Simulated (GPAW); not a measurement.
# CuF (P4/mmm) in GPAW: a series of runs, part 2 of 2

GPAW 26.7.0.

### 3 Phonons, PBEsol

The input, run.py:

```python
import json
import numpy as np
from ase import Atoms
from ase.constraints import FixSymmetry
from ase.io import write
from ase.optimize import BFGS
from phonopy import Phonopy
from phonopy.structure.atoms import PhonopyAtoms
from gpaw import GPAW, PW, setup_paths

setup_paths.insert(0, '.')

atoms = Atoms(['Cu', 'F'],
              cell=[[2.47100655, 0.0, 0.0],
                    [0.0, 2.47100655, 0.0],
                    [0.0, 0.0, 3.41650139]],
              scaled_positions=[[0.0, 0.0, 0.0],
                                [0.5, 0.5, 0.5]],
              pbc=True)

calc = GPAW(mode=PW(680),
            xc='PBEsol',
            kpts={'size': (9, 9, 7), 'gamma': True},
            occupations={'name': 'fermi-dirac', 'width': 0.05},
            nbands=19,
            convergence={'density': 1e-06, 'eigenstates': 1e-09},
            maxiter=150,
            txt='gpaw.txt')
atoms.calc = calc
atoms.set_constraint(FixSymmetry(atoms))
BFGS(atoms, trajectory='relax.traj', logfile='-').run(fmax=0.005, steps=40)
atoms.set_constraint()
energy = atoms.get_potential_energy()
forces = atoms.get_forces()
stress = atoms.get_stress()
calc.write('gs.gpw')
write('result.traj', atoms)
print('Cell:', atoms.cell.cellpar().round(4))
print(atoms.get_scaled_positions().round(5))

def force_constants(scale):
    unit = PhonopyAtoms(symbols=atoms.get_chemical_symbols(), cell=atoms.cell[:] * scale**(1 / 3),
                        scaled_positions=atoms.get_scaled_positions())
    ph = Phonopy(unit, supercell_matrix=np.diag([1, 1, 1]), primitive_matrix=np.eye(3), symprec=1e-4)
    ph.generate_displacements(distance=0.02)
    forces = []
    for i, sc in enumerate(ph.supercells_with_displacements):
        a = Atoms(sc.symbols, cell=sc.cell, scaled_positions=sc.scaled_positions, pbc=True)
        c = GPAW(mode=PW(680),
                 xc='PBEsol',
                 kpts={'size': (9, 9, 7), 'gamma': True},
                 occupations={'name': 'fermi-dirac', 'width': 0.05},
                 nbands=19,
                 convergence={'density': 1e-06, 'eigenstates': 1e-09},
                 maxiter=150,
                 txt=f'disp-{scale:.3f}-{i:02d}.txt')
        a.calc = c
        f = a.get_forces()
        forces.append(f - f.mean(axis=0))
        print(f'displacement {i}: drift', f.mean(axis=0).round(5), flush=True)
    ph.forces = forces
    ph.produce_force_constants()
    ph.symmetrize_force_constants()
    return ph

qpoints = [[0.0, 0.0, 0.0]]
results = {}
for scale in [1.0]:
    ph = force_constants(scale)
    ph.run_qpoints(qpoints)
    nu = ph.qpoints.frequencies * 33.35641  # THz to cm^-1
    results[f'{scale:.3f}'] = nu.tolist()
    for qp, f in zip(qpoints, nu):
        print(scale, np.round(qp, 4), f.round(2))
json.dump(results, open('phonons.json', 'w'))
```

Potentials or basis: PAW data sets generated in the run's folder for this functional, pw.

Run with:

```
$ gpaw-setup -f PBEsol Cu F
$ OMP_NUM_THREADS=1 python run.py
```

gpaw.txt:

```text
__  _  _
 | _ |_)|_||  |
 |__||  | ||/\| - 26.7.0

Input parameters:
  mode=PW(ecut=680.0),
  convergence={'density': 1e-06, 'eigenstates': 1e-09},
  kpts=MonkhorstPack(size=(9, 9, 7), gamma=True),
  maxiter=150,
  nbands=19,
  occupations=Occupations(name='fermi-dirac', width=0.05),
  xc=XC(name='PBEsol')

Diagonalizing LCAO Hamiltonian
Converting LCAO to pw mode
   .-----.
  /|     |
 * |     |
 | | F   |
 | .-----.
 |/     /
 Cu----*

Atoms  # Å, Bohr magnetons
|   | symbol |        x |        y |        z |    initial magnetic moments |
|---|--------|----------|----------|----------|-----------------------------|
| 0 |     Cu | 0.000000 | 0.000000 | 0.000000 | ( 0.0000,  0.0000,  0.0000) |
| 1 |      F | 1.235503 | 1.235503 | 1.708251 | ( 0.0000,  0.0000,  0.0000) |

Unit cell  # Å
| periodic |        x |        y |        z |  lengths |    angles |
|----------|----------|----------|----------|----------|-----------|
|      yes | 2.471007 | 0.000000 | 0.000000 | 2.471007 | 90.000000 |
|      yes | 0.000000 | 2.471007 | 0.000000 | 2.471007 | 90.000000 |
|      yes | 0.000000 | 0.000000 | 3.416501 | 3.416501 | 90.000000 |

Number of symmetries: 16
Symmetry operations  # r_c * U_cc + t_c -> r_c
|    | kind |            matrix            |
|----|------|------------------------------|
|  0 |  E   |  1, 0, 0,  0, 1, 0,  0, 0, 1 |
|  1 |  σ   |  1, 0, 0,  0, 1, 0,  0, 0,-1 |
|  2 |  σ   |  1, 0, 0,  0,-1, 0,  0, 0, 1 |
|  3 |  C2  |  1, 0, 0,  0,-1, 0,  0, 0,-1 |
|  4 |  σ   |  0, 1, 0,  1, 0, 0,  0, 0, 1 |
|  5 |  C2  |  0, 1, 0,  1, 0, 0,  0, 0,-1 |
|  6 |  C4  |  0, 1, 0, -1, 0, 0,  0, 0, 1 |
|  7 |  S4  |  0, 1, 0, -1, 0, 0,  0, 0,-1 |
|  8 |  C4  |  0,-1, 0,  1, 0, 0,  0, 0, 1 |
|  9 |  S4  |  0,-1, 0,  1, 0, 0,  0, 0,-1 |
| 10 |  σ   |  0,-1, 0, -1, 0, 0,  0, 0, 1 |
| 11 |  C2  |  0,-1, 0, -1, 0, 0,  0, 0,-1 |
| 12 |  σ   | -1, 0, 0,  0, 1, 0,  0, 0, 1 |
| 13 |  C2  | -1, 0, 0,  0, 1, 0,  0, 0,-1 |
| 14 |  C2  | -1, 0, 0,  0,-1, 0,  0, 0, 1 |
| 15 |  i   | -1, 0, 0,  0,-1, 0,  0, 0,-1 |

BZ-sampling:
  Number of BZ points: 567
  Number of IBZ points: 60

  Monkhorst-Pack size: [9, 9, 7]
  Monkhorst-Pack shift: [0, 0, 0]

K-points  # in reciprocal-cell coordinates
|     |                                coordinates |     weight |
|-----|--------------------------------------------|------------|
|   0 | (  0.00000000,   0.00000000,   0.00000000) | 0.00176367 |
|   1 | (  0.00000000,   0.00000000,   0.14285714) | 0.00352734 |
|   2 | (  0.00000000,   0.00000000,   0.28571429) | 0.00352734 |
|   3 | (  0.00000000,   0.00000000,   0.42857143) | 0.00352734 |
|   4 | (  0.11111111,   0.00000000,   0.00000000) | 0.00705467 |
|   5 | (  0.11111111,   0.00000000,   0.14285714) | 0.01410935 |
|   6 | (  0.11111111,   0.00000000,   0.28571429) | 0.01410935 |
|   7 | (  0.11111111,   0.00000000,   0.42857143) | 0.01410935 |
|   8 | (  0.11111111,   0.11111111,   0.00000000) | 0.00705467 |
|   9 | (  0.11111111,   0.11111111,   0.14285714) | 0.01410935 |
| ... |                                            |            |
|  59 | (  0.44444444,   0.44444444,   0.42857143) | 0.01410935 |

Plane wave coefficients: 855
Cutoff: 680.0 eV

Spin-components: 1 (collinear spins)
Bands:           19
Projectors:      11
Spin-degeneracy: 2
Datatype:        complex128

Parallelization:
  kpt:    1
  domain: 1
  band:   1

Density:
  Valence electrons: 18.0
  Components: 1
  Grid points: [15 15 21]
  Charge: 0.0  # |e|

Potential:
  Grid points: [15 15 21]

species:
  Cu:
    name:    Copper
    Z:       29.0
    valence: 11
    core:    18
    charge:  0.0  # [|e|]
    compensation charges:
      type: gauss
      rc: 0.33  # [Å]
      lmax: 2
    cutoffs:
      filter: 2.06  # [Å]
      core: 2.43  # [Å]
    projectors
    | kind |    occ | energy [eV] | rcut [Å] |
    |------|--------|-------------|----------|
    |   4s |  1.000 |      -4.607 |    1.164 |
    |   4p |  0.000 |      -0.637 |    1.164 |
    |   3d | 10.000 |      -5.060 |    1.058 |
    |    s |        |      22.604 |    1.164 |
    |    p |        |      26.574 |    1.164 |
    |    d |        |      22.151 |    1.058 |

    Using partial waves for Cu as LCAO basis

  F:
    name:    Fluorine
    Z:       9.0
    valence: 7
    core:    2
    charge:  0.0  # [|e|]
    compensation charges:
      type: gauss
      rc: 0.20  # [Å]
      lmax: 2
    cutoffs:
      filter: 1.14  # [Å]
      core: 0.74  # [Å]
    projectors
    | kind |    occ | energy [eV] | rcut [Å] |
    |------|--------|-------------|----------|
    |   2s |  2.000 |     -29.719 |    0.635 |
    |   2p |  5.000 |     -11.050 |    0.635 |
    |    s |        |      -2.507 |    0.635 |
    |    p |        |      16.162 |    0.635 |
    |    d |        |       0.000 |    0.635 |

    Using partial waves for F as LCAO basis

Reference energy: -47690.493635  # eV

eigensolver:
  PPCG
  Converge bands: occupied
  niter=2

density mixing:
  MSR1-Mixer
  Pratt-step length: 0.05
  Maximum mixing coefficient: 0.75
  Old densities: 10
  SVD Regularization: 0.005
  Good broyden scale: 1.0
  Trust region scale: 1.0
  Backstep threshold: 4.0
  History deletion threshold: 6.0
  Fourier metric: weight=20.0, sigma=0.015

occupation numbers:
  Fermi-Dirac:
    width: 0.0500  # eV

poisson solver:
  ecut: 5440.0  # eV

xc functional:
  name: PBEsol with 2 nearest neighbor stencil

convergence criteria:
- Maximum integral of absolute [dens]ity change: 1e-06 electrons / valence electron
- Maximum integral of absolute [eigenst]ate change: 1e-09 eV^2 / valence electron
- Maximum [total energy] change in last 3 cyles: 0.0005 eV / valence electron
maximum number of iterations: 150

SCF iterations
|iter     | |      energy | eigst |  dens |
|---------|-|-------------|-------|-------|
|iter:   1| |   -8.552697 | -0.53 |       |
|iter:   2| |   -8.007732 | -2.51 | -1.11 |
|iter:   3| |   -7.350579 | -1.85 | -1.23 |
|iter:   4| |   -7.311350 | -3.42 | -1.65 |
|iter:   5| |   -7.295222 | -3.35 | -1.82 |
|iter:   6| |   -7.294285 | -4.23 | -2.33 |
|iter:   7| |   -7.294281c| -5.35 | -3.06 |
|iter:   8| |   -7.294276c| -6.72 | -3.67 |
|iter:   9| |   -7.294275c| -7.68 | -4.11 |
|iter:  10| |   -7.294275c| -8.68 | -4.66 |
|iter:  11| |   -7.294275c|-10.22c| -5.29 |
|iter:  12| |   -7.294274c| -9.26c| -5.78 |
|iter:  13| |   -7.294274c|-10.99c| -6.89c|

Converged in 13 steps
Energy contributions relative to reference atoms: (reference = -47690.493635)

Energy contributions:
  Kinetic:           4.113454
  Coulomb:          -4.749698
  Zero:              0.182074
  External:          0.000000
  Xc:               -6.837872
  Entropy:          -0.004464
  Spinorbit:         0.000000
  ----------------------------
  Free energy:      -7.296506
  Extrapolated:     -7.294274

dipole moment: (-5.221086, -5.221086, -7.218858)  # |e|*Ang

Fermi level: 5.032
Eigenvalues  # (at kpt = [0.000, 0.000, 0.000])
| band index |      eig [eV] | occ [0-2] |
|------------|---------------|-----------|
|          0 |       -18.189 |     2.000 |
|        ... |               |           |
|          2 |         1.309 |     2.000 |
|          3 |         2.397 |     2.000 |
|          4 |         2.421 |     2.000 |
|          5 |         2.421 |     2.000 |
|          6 |         4.153 |     2.000 |
|          7 |         4.434 |     2.000 |
[... 9 lines left out ...]
|         17 |        35.378 |     0.000 |
|         18 |        35.798 |     0.000 |

No gap
No difference between direct/indirect transitions

Forces  # eV/Ang
|        x |        y |       z |
|----------|----------|---------|
| -0.00000 | -0.00000 | 0.00000 |  # Cu   0
|  0.00000 |  0.00000 | 0.00000 |  # F    1

Stress tensor  # eV/Ang^3
|         x |         y |        z |
|-----------|-----------|----------|
| -0.026684 |  0.000000 | 0.000000 |
|  0.000000 | -0.026684 | 0.000000 |
|  0.000000 |  0.000000 | 0.115630 |

# Writing to gs.gpw (mode='')
```

It took 2.1 min on 1 thread of Arm Neoverse V1, shared host; peak memory 0.32 GiB.

Results:

- Free energy: -7.2965 eV
- Pressure after relaxing: -3.3 GPa
- Band gap on the k mesh: none (metal or under the smearing width)
- Highest phonon frequency at Γ: 0 cm⁻¹
- Most unstable mode: 131i cm⁻¹

Stress tensor (GPa, compression positive):
```
  4.28   0.00   0.00
  0.00   4.28   0.00
  0.00   0.00 -18.53
```

Final structure:
```
CELL_PARAMETERS angstrom
2.47101 0.00000 0.00000
0.00000 2.47101 0.00000
0.00000 0.00000 3.41650
ATOMIC_POSITIONS crystal
Cu 0.00000 0.00000 0.00000
F 0.50000 0.50000 0.50000
```

Levels at points of the mesh, in eV from the Fermi level:
| k point | band 7 | band 8 | band 9 | band 10 | band 11 | band 12 |
| --- | --- | --- | --- | --- | --- | --- |
| (0.00, 0.00, 0.00) | -0.88 | -0.60 | -0.60 | -0.40 | 11.68 | 13.67 |

Phonon frequencies in cm⁻¹ (negative: imaginary):
| q point | frequencies |
| --- | --- |
| (0.000, 0.000, 0.000) | -131 -131 -52 0 0 0 |

Caveat: the cell is more than 3 GPa from zero pressure, which shifts response properties; with this Cu data set, volumes or pressures lay over 1.5 % or 2 GPa off other programs in two to four cells of ten; the cutoff is short for stress and forces, so pressures can be off by a GPa or more; some modes are imaginary; the run has no spin polarisation; semilocal functionals often make such compounds metallic where correlation or magnetic order opens a gap, which also shifts bond lengths. With open d or f shells a metallic result of PBEsol can be an artefact of self-interaction; +U or a hybrid may open a gap.
